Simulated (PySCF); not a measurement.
# CH8B2NP (SMILES BPBNC): levels of theory compared

We compute a comparison of 4 runs (HF/STO-3G, HF/def2-SVP, HF/aug-cc-pVDZ, PBE0/3-21G) of CH8B2NP. Input form: a Python script.

The calculation is run with PySCF 2.14.0.

## Step 1: The molecule

CH8B2NP has 13 atoms, charge 0, and is taken as a singlet. SMILES: `BPBNC`. The coordinates come from a GFN2-xTB relaxation. This is one conformer, not always the lowest.

Bond lengths: B1–P2 1.807 Å, P2–B3 1.873 Å, B3–N4 1.380 Å, N4–C5 1.444 Å, B1–H6 1.174 Å, B1–H7 1.169 Å, P2–H8 1.376 Å, B3–H9 1.171 Å, N4–H10 1.011 Å, C5–H11 1.093 Å, C5–H12 1.087 Å, C5–H13 1.093 Å. Some angles: B1–P2–B3 114.0°, P2–B3–N4 119.0°, B3–N4–C5 127.9°, B1–P2–H8 108.7°, B3–P2–H8 106.5°, P2–B1–H6 118.9°, P2–B1–H7 120.8°, P2–B3–H9 120.9°, N4–B3–H9 120.1°, B3–N4–H10 120.0°.

## Step 2: Energy and forces at HF/STO-3G (run 1)

Input file input.xyz:

```xyz
13

B     -0.848500     1.738240     1.799520
P     -1.746610     0.639960     0.680240
B     -0.670260    -0.162960    -0.625970
N      0.543050    -0.704280    -0.251940
C      1.501520    -1.392510    -1.084330
H      0.180150     1.381910     2.238310
H     -1.333270     2.731980     2.180090
H     -2.693930     1.376020     0.006320
H     -1.033820    -0.248270    -1.735370
H      0.848700    -0.642180     0.709740
H      1.649310    -2.419710    -0.741050
H      1.135720    -1.416000    -2.107760
H      2.467930    -0.882180    -1.067820
```

Input file calc.py:

```python
import pyscf.grad
from pyscf import gto

mol = gto.M(
    atom='input.xyz',
    verbose=4,
    max_memory=1860,
    basis='sto-3g',
)

mf = mol.RHF()
mf.conv_tol = 1e-10
mf.kernel()
if not mf.converged:
    mf = mf.newton().run(mf.mo_coeff, mf.mo_occ)

etot = mf.e_tot
print('Final energy', etot)
grad = mf.Gradients().kernel()
dip = mf.dip_moment()
pop, q = mf.mulliken_pop()
```

The run is started by

```
$ OMP_NUM_THREADS=1 python calc.py
```

The program printed:

```text
PySCF version 2.14.0

[... 67 lines left out ...]
converged SCF energy = -481.50949526403
Final energy -481.5094952640304
[... 11 lines left out ...]
Dipole moment(X, Y, Z, Debye):  1.34093, -0.84408, -0.58251
[... 51 lines left out ...]
charge of   12H =      0.06534
```

It took 4.5 s on 1 thread of Intel Xeon at 2.70GHz, shared host; peak memory 0.12 GiB.

## Step 3: Energy and forces at HF/def2-SVP (run 2)

Input file run.py:

```python
from pyscf import gto

system = gto.M(
    atom='''
B     -1.603433     3.284798     3.400600
P     -3.300615     1.209349     1.285467
B     -1.266608    -0.307950    -1.182912
N      1.026216    -1.330896    -0.476098
C      2.837462    -2.631463    -2.049087
H      0.340434     2.611431     4.229793
H     -2.519515     5.162694     4.119773
H     -5.090790     2.600301     0.011943
H     -1.953637    -0.469162    -3.279374
H      1.603811    -1.213544     1.341214
H      3.116744    -4.572589    -1.400382
H      2.146200    -2.675852    -3.983089
H      4.663712    -1.667079    -2.017887
''',
    unit='bohr',
    verbose=3,
    basis='def2-svp',
    max_memory=1860,
)

mf = system.RHF()
mf.conv_tol = 1e-10
mf.kernel()
if not mf.converged:
    mf = mf.newton().run(mf.mo_coeff, mf.mo_occ)

etot = mf.e_tot
print('E(%s) = %.9f' % ('HF', etot))
grad = mf.nuc_grad_method().kernel()
mf.analyze()
```

The run is started by

```
$ OMP_NUM_THREADS=1 python run.py
```

The program printed:

```text
converged SCF energy = -486.889924756121
[... 11 lines left out ...]
MO #2   energy= -15.5620851722217  occ= 2
[... 13 lines left out ...]
MO #16  energy= -0.606487295728459 occ= 2
[... 13 lines left out ...]
MO #30  energy= 0.258185977328085  occ= 0
[... 13 lines left out ...]
MO #44  energy= 0.545668904650625  occ= 0
[... 13 lines left out ...]
MO #58  energy= 0.936776468224136  occ= 0
[... 13 lines left out ...]
MO #72  energy= 1.39726811696387   occ= 0
[... 13 lines left out ...]
MO #86  energy= 2.00941896782736   occ= 0
[... 13 lines left out ...]
MO #100 energy= 2.54395680299393   occ= 0
[... 13 lines left out ...]
MO #114 energy= 3.75628297812271   occ= 0
[... 14 lines left out ...]
Dipole moment(X, Y, Z, Debye):  1.81384, -0.85026, -0.77060
```

It took 27 s on 1 thread of Intel Xeon at 2.70GHz, shared host; peak memory 0.28 GiB.

Run 3 isn't shown in full; the table further down has it.

## Step 4: Energy and forces at PBE0/3-21G (run 4)

Input file calc.py:

```python
# BPBNC
from pyscf import gto, dft

mol = gto.M(
    atom=[
    ('B', (-0.848500, 1.738240, 1.799520)),
    ('P', (-1.746610, 0.639960, 0.680240)),
    ('B', (-0.670260, -0.162960, -0.625970)),
    ('N', (0.543050, -0.704280, -0.251940)),
    ('C', (1.501520, -1.392510, -1.084330)),
    ('H', (0.180150, 1.381910, 2.238310)),
    ('H', (-1.333270, 2.731980, 2.180090)),
    ('H', (-2.693930, 1.376020, 0.006320)),
    ('H', (-1.033820, -0.248270, -1.735370)),
    ('H', (0.848700, -0.642180, 0.709740)),
    ('H', (1.649310, -2.419710, -0.741050)),
    ('H', (1.135720, -1.416000, -2.107760)),
    ('H', (2.467930, -0.882180, -1.067820)),
],
    verbose=4,
    basis='3-21g',
    max_memory=1860,
    spin=0,
)

mf = dft.RKS(mol, xc='pbe0')
mf.grids.level = 5
mf.conv_tol = 1e-10
mf.kernel()
if not mf.converged:
    mf = mf.newton().run(mf.mo_coeff, mf.mo_occ)

e_tot = mf.e_tot
print('E = %.10f Eh' % e_tot)
grad = mf.nuc_grad_method().kernel()
dip = mf.dip_moment()
pop, q = mf.mulliken_pop()
```

The run is started by

```
$ OMP_NUM_THREADS=1 python calc.py
```

The program printed:

```text
PySCF version 2.14.0

[... 80 lines left out ...]
converged SCF energy = -485.870707935565
[... 13 lines left out ...]
Dipole moment(X, Y, Z, Debye):  2.17516, -1.27027, -1.05522
[... 79 lines left out ...]
charge of   12H =      0.22855
```

It took 43 s on 1 thread of Intel Xeon at 2.70GHz, shared host; peak memory 0.66 GiB.

## Step 5: The series

| run | level | integration grid | energy (Eh) | dipole moment (D) | HOMO energy (eV) | LUMO energy (eV) | wall time |
| --- | --- | --- | --- | --- | --- | --- | --- |
| 1 | HF/STO-3G | – | -481.509495 | 1.69 | -6.46 | 7.08 | 4.5 s |
| 2 | HF/def2-SVP | – | -486.889925 | 2.15 | -8.95 | 2.32 | 27 s |
| 3 | HF/aug-cc-pVDZ | – | -487.118716 | 2.05 | -8.99 | 0.89 | 2.6 min |
| 4 | PBE0/3-21G | 5 | -485.870708 | 2.73 | -6.71 | -1.03 | 43 s |

## Step 6: Results

| quantity | value |
| --- | --- |
| run 4: total energy | -485.87071 Eh |
| run 4: dipole moment | 2.73 D |
| run 4: HOMO energy | -6.71 eV |
| run 4: LUMO energy | -1.03 eV |
| run 4: HOMO–LUMO gap | 5.68 eV |
| run 4: largest force on an atom | 1.119 eV/Å |

What this shows: The dipole moment (its size) runs from 1.69 D (HF/STO-3G) to 2.73 D (PBE0/3-21G). The two ends differ in method and basis. The HOMO–LUMO gap runs from 5.68 eV (PBE0/3-21G) to 13.54 eV (HF/STO-3G). In run 1 the basis is minimal, so the values are rough. All runs together took 3.9 min, the longest 2.6 min.
